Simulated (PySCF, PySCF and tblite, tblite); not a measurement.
# C5H9NO: a path driven as rotation about a bond, and NMR exchange

Aim: the barrier and rate of rotation about a bond in C5H9NO (`CN(C)/C=C/C=O`), and what it does to NMR lines.

Programs: PySCF 2.14.0 with density-fitted response routines of our own, and tblite 0.8.0. All values are computed, except where a source is named. Atoms count from 0 throughout.

## 1. The molecule as given

16 atoms, charge 0, multiplicity 1; geometry from: force field or distance geometry start.

Bonds of the start (Å): C0–H7 1.10, C0–H8 1.09, C0–H9 1.10, C0–N1 1.45, C2–H10 1.09, C2–H11 1.11, C2–H12 1.11, C3–C4 1.33, C3–H13 1.10, C4–C5 1.47, C4–H14 1.09, C5–H15 1.10, C5–O6 1.22, N1–C2 1.47, N1–C3 1.39.

## 2. GFN2-xTB relaxation, start minimum

Job settings and geometry (Å):

```
{"job": {"xc": "GFN2-xTB", "basis": "xTB", "kind": "relax"}, "charge": 0, "multiplicity": 1}
C     -1.269400     1.229600    -0.417200
N     -0.797700    -0.121200    -0.181600
C     -1.813700    -1.076900     0.267200
C      0.549400    -0.402700     0.042500
C      1.617700     0.375400    -0.110100
C      2.974400    -0.127400     0.172500
O      3.221200    -1.242200     0.605900
H     -2.317400     1.237200    -0.738500
H     -0.693300     1.715800    -1.206600
H     -1.209400     1.831000     0.501500
H     -1.495800    -2.110600     0.123700
H     -2.746600    -0.952100    -0.315600
H     -2.059300    -0.917300     1.333000
H      0.707100    -1.433200     0.400000
H      1.544100     1.403600    -0.470100
H      3.781200     0.600000    -0.018000
```

The run is started by

```bash
$ OMP_NUM_THREADS=1 python ens_run.py task.json out
```

The driver reads the study from task.json and runs its stages one after another.

Log:

```text
step      E/eV     max force
  0    -605.23162    2.718
  1    -605.28604    1.620
  2    -605.32023    0.573
  3    -605.33450    0.549
  4    -605.34788    0.456
  5    -605.35790    0.227
  6    -605.36469    0.231
  7    -605.37169    0.287
  8    -605.37462    0.150
  9    -605.37611    0.108
 10    -605.37750    0.120
 11    -605.37934    0.189
 12    -605.38116    0.160
 13    -605.38266    0.092
 14    -605.38383    0.074
 15    -605.38489    0.098
 16    -605.38576    0.087
 17    -605.38632    0.052
 18    -605.38672    0.055
 19    -605.38715    0.067
 20    -605.38764    0.073
 21    -605.38811    0.061
 22    -605.38853    0.055
 23    -605.38895    0.053
 24    -605.38945    0.059
 25    -605.38992    0.057
 26    -605.39031    0.068
 27    -605.39070    0.077
 28    -605.39130    0.089
 29    -605.39232    0.103
 30    -605.39382    0.132
 31    -605.39548    0.137
 32    -605.39693    0.083
 33    -605.39785    0.070
 34    -605.39847    0.057
 35    -605.39888    0.042
 36    -605.39908    0.031
 37    -605.39921    0.032
 38    -605.39936    0.038
 39    -605.39953    0.034
 40    -605.39971    0.025
 41    -605.39981    0.030
 42    -605.40002    0.038
 43    -605.40028    0.040
 44    -605.40059    0.035
 45    -605.40084    0.034
 46    -605.40102    0.034
 47    -605.40118    0.032
 48    -605.40134    0.029
 49    -605.40148    0.032
 50    -605.40162    0.032
 51    -605.40177    0.033
 52    -605.40199    0.039
 53    -605.40225    0.042
 54    -605.40251    0.044
 55    -605.40275    0.048
 56    -605.40292    0.048
 57    -605.40306    0.029
 58    -605.40314    0.021
 59    -605.40318    0.019
 60    -605.40321    0.020
 61    -605.40325    0.020
 62    -605.40330    0.017
 63    -605.40336    0.016
 64    -605.40342    0.021
 65    -605.40351    0.026
 66    -605.40362    0.027
 67    -605.40371    0.024
 68    -605.40377    0.020
 69    -605.40381    0.023
 70    -605.40385    0.017
 71    -605.40389    0.016
 72    -605.40394    0.011
 73    -605.40395    0.009
 74    -605.40396    0.009
 75    -605.40398    0.013
 76    -605.40402    0.016
 77    -605.40406    0.016
 78    -605.40410    0.018
 79    -605.40414    0.019
 80    -605.40419    0.017
 81    -605.40424    0.016
 82    -605.40429    0.019
 83    -605.40433    0.015
 84    -605.40436    0.014
 85    -605.40438    0.009
 86    -605.40440    0.007
 87    -605.40440    0.004
 88    -605.40440    0.004
 89    -605.40441    0.002
```

Relaxing gained 0.173 eV and moved the atoms by 0.20 Å on average (rms).

## 3. Relaxed scan, rotation

Job settings and geometry (Å):

```
{"job": {"xc": "GFN2-xTB", "basis": "xTB", "coordinate": [["t", [3, 4, 5, 6], 0.25], ["t", [3, 4, 5, 15], 0.25], ["t", [14, 4, 5, 6], 0.25], ["t", [14, 4, 5, 15], 0.25]], "kind": "drive"}, "charge": 0, "multiplicity": 1}
C     -1.220100     1.221166    -0.376289
N     -0.788048    -0.120477    -0.073053
C     -1.818302    -1.060424     0.282758
C      0.509727    -0.417593     0.072416
C      1.581211     0.403158    -0.073113
C      2.902064    -0.133532     0.088615
O      3.180950    -1.290009     0.343068
H     -2.243011     1.194507    -0.748198
H     -0.580793     1.652210    -1.145721
H     -1.184607     1.864418     0.508947
H     -1.380451    -2.035881     0.480752
H     -2.538188    -1.158751    -0.534066
H     -2.355366    -0.729924     1.177896
H      0.727600    -1.449721     0.318589
H      1.489965     1.452868    -0.297914
H      3.709749     0.616927    -0.036098
```

Log:

```text
point  coordinate     E/eV
  0     14.900     -605.37580
  1     29.400     -605.29315
  2     44.100     -605.16592
  3     59.100     -605.01954
  4     74.500     -604.89011
  5     90.300     -604.83349
  6    106.100     -604.87133
  7    121.600     -604.98903
  8    136.600     -605.13499
  9    151.400     -605.26217
 10    166.000     -605.35354
 11    180.300     -605.38049
```

The highest point is number 5, 12.5 kcal/mol above the first.

## 4. Nudged elastic band, leg 1

Changed since step 3:

```diff
@@ -1,2 +1,2 @@
-{"job": {"xc": "GFN2-xTB", "basis": "xTB", "coordinate": [["t", [3, 4, 5, 6], 0.25], ["t", [3, 4, 5, 15], 0.25], ["t", [14, 4, 5, 6], 0.25], ["t", [14, 4, 5, 15], 0.25]], "kind": "drive"}, "charge": 0, "multiplicity": 1}
+{"job": {"xc": "GFN2-xTB", "basis": "xTB", "kind": "neb"}, "charge": 0, "multiplicity": 1}
 C     -1.220100     1.221166    -0.376289
```

Log:

```text
image   E - E0 / eV
  0       0.0000
  1       0.0693
  2       0.3195
  3       0.5711
  4       0.3593
  5       0.0836
  6       0.0198
```

The highest point is number 3, 13.2 kcal/mol above the first.

## 5. Saddle search, leg 1

Job settings and geometry (Å):

```
{"job": {"xc": "GFN2-xTB", "basis": "xTB", "kind": "saddle"}, "charge": 0, "multiplicity": 1}
C     -1.191887     1.150539    -0.549822
N     -0.816486    -0.198272    -0.208866
C     -1.839985    -0.984213     0.433358
C      0.496216    -0.480120     0.055429
C      1.543833     0.335448    -0.089764
C      2.941088    -0.098519     0.116801
O      3.674721    -0.537131    -0.725094
H     -2.229173     1.155975    -0.881719
H     -0.567034     1.504589    -1.368258
H     -1.090662     1.840669     0.297498
H     -1.476092    -1.995779     0.602140
H     -2.718064    -1.035466    -0.213181
H     -2.144870    -0.558006     1.398097
H      0.665398    -1.500934     0.372775
H      1.444929     1.364129    -0.400150
H      3.308069     0.037094     1.160758
```

Log:

```text
step      E/eV     max force
  0    -604.83326   0.0234
  1    -604.83339   0.0286
  2    -604.83342   0.0050
  3    -604.83343   0.0000
lowest wavenumbers (cm-1): -323.6 104.0 108.3 143.4 167.9 194.4
```

Point group C1; 1 imaginary mode, 324i cm⁻¹, carried by H15, H14, O6, C5. Steps downhill from it reached both ends.

## 6. Shieldings, start: PBE0/pcSseg-1

Job settings and geometry (Å):

```
{"job": {"kind": "nmr", "xc": "PBE0", "basis": "pcSseg-1", "pop": false}, "charge": 0, "multiplicity": 1}
C     -1.220100     1.221166    -0.376289
N     -0.788048    -0.120477    -0.073053
C     -1.818302    -1.060424     0.282758
C      0.509727    -0.417593     0.072416
C      1.581211     0.403158    -0.073113
C      2.902064    -0.133532     0.088615
O      3.180950    -1.290009     0.343068
H     -2.243011     1.194507    -0.748198
H     -0.580793     1.652210    -1.145721
H     -1.184607     1.864418     0.508947
H     -1.380451    -2.035881     0.480752
H     -2.538188    -1.158751    -0.534066
H     -2.355366    -0.729924     1.177896
H      0.727600    -1.449721     0.318589
H      1.489965     1.452868    -0.297914
H      3.709749     0.616927    -0.036098
```

Log:

```text
coarse grid: 13160 points
cycle   1  E = -325.2790640978  dE =  1.061e+00  |g| = 8.202e-01  |ddm| = 3.480e+00
cycle   2  E = -324.6782178828  dE =  6.008e-01  |g| = 1.837e+00  |ddm| = 3.981e+00
cycle   3  E = -325.4228129881  dE = -7.446e-01  |g| = 1.587e-01  |ddm| = 3.275e+00
cycle   4  E = -325.4273481932  dE = -4.535e-03  |g| = 9.736e-02  |ddm| = 2.541e-01
cycle   5  E = -325.4294483448  dE = -2.100e-03  |g| = 2.962e-02  |ddm| = 1.036e-01
cycle   6  E = -325.4296273854  dE = -1.790e-04  |g| = 1.050e-02  |ddm| = 2.937e-02
cycle   7  E = -325.4296497403  dE = -2.235e-05  |g| = 3.404e-03  |ddm| = 1.097e-02
cycle   8  E = -325.4296524504  dE = -2.710e-06  |g| = 9.889e-04  |ddm| = 4.715e-03
final grid: 126592 points
cycle   9  E = -325.4798035616  dE = -2.480e-05  |g| = 1.262e-02  |ddm| = 3.253e-02
cycle  10  E = -325.4797255835  dE =  7.798e-05  |g| = 2.351e-02  |ddm| = 3.322e-02
cycle  11  E = -325.4798360075  dE = -1.104e-04  |g| = 2.874e-03  |ddm| = 2.537e-02
cycle  12  E = -325.4798377416  dE = -1.734e-06  |g| = 2.136e-04  |ddm| = 2.917e-03
cycle  13  E = -325.4798377478  dE = -6.212e-09  |g| = 1.615e-04  |ddm| = 3.755e-04
cycle  14  E = -325.4798377535  dE = -5.694e-09  |g| = 3.700e-05  |ddm| = 1.390e-04
cycle  15  E = -325.4798377537  dE = -2.425e-10  |g| = 1.431e-05  |ddm| = 4.171e-05
converged SCF energy = -325.4798377537

GIAO shielding tensors (ppm)
atom      isotropic    diamagn.    paramagn.     s11        s22        s33       span
  0 C      149.971     247.613     -97.642    128.463    135.714    185.736     57.273
  1 N      168.283     331.785    -163.503     96.597    196.533    211.717    115.120
  2 C      140.511     245.594    -105.083    107.427    128.058    186.049     78.621
  3 C       32.630     257.168    -224.539    -61.210     28.803    130.297    191.507
  4 C       86.735     259.939    -173.204      6.733    104.045    149.427    142.694
  5 C       -0.917     241.339    -242.257    -95.807     -7.829    100.884    196.691
  6 O     -223.765     404.412    -628.178   -724.917   -335.429    389.051   1113.968
  7 H       29.162      30.334      -1.172     24.674     28.099     34.713     10.039
  8 H       28.667      31.460      -2.793     24.619     27.226     34.158      9.539
  9 H       28.983      30.700      -1.717     25.295     26.283     35.370     10.075
 10 H       28.624      30.228      -1.605     24.527     27.336     34.007      9.480
 11 H       28.610      29.434      -0.823     24.614     26.440     34.777     10.163
 12 H       28.522      29.427      -0.905     24.650     26.100     34.816     10.166
 13 H       24.065      33.666      -9.602     20.699     23.194     28.302      7.603
 14 H       26.888      34.988      -8.100     23.273     25.688     31.704      8.432
 15 H       22.242      25.478      -3.237     19.962     21.857     24.907      4.944
```

Run time: 9 s. Hardware: 1 thread of AMD EPYC 9R45, shared host; peak memory 0.75 GiB.

In short: HOMO -6.09 eV, LUMO -0.71 eV; dipole 5.94 D.

[end of part 1 of 2]
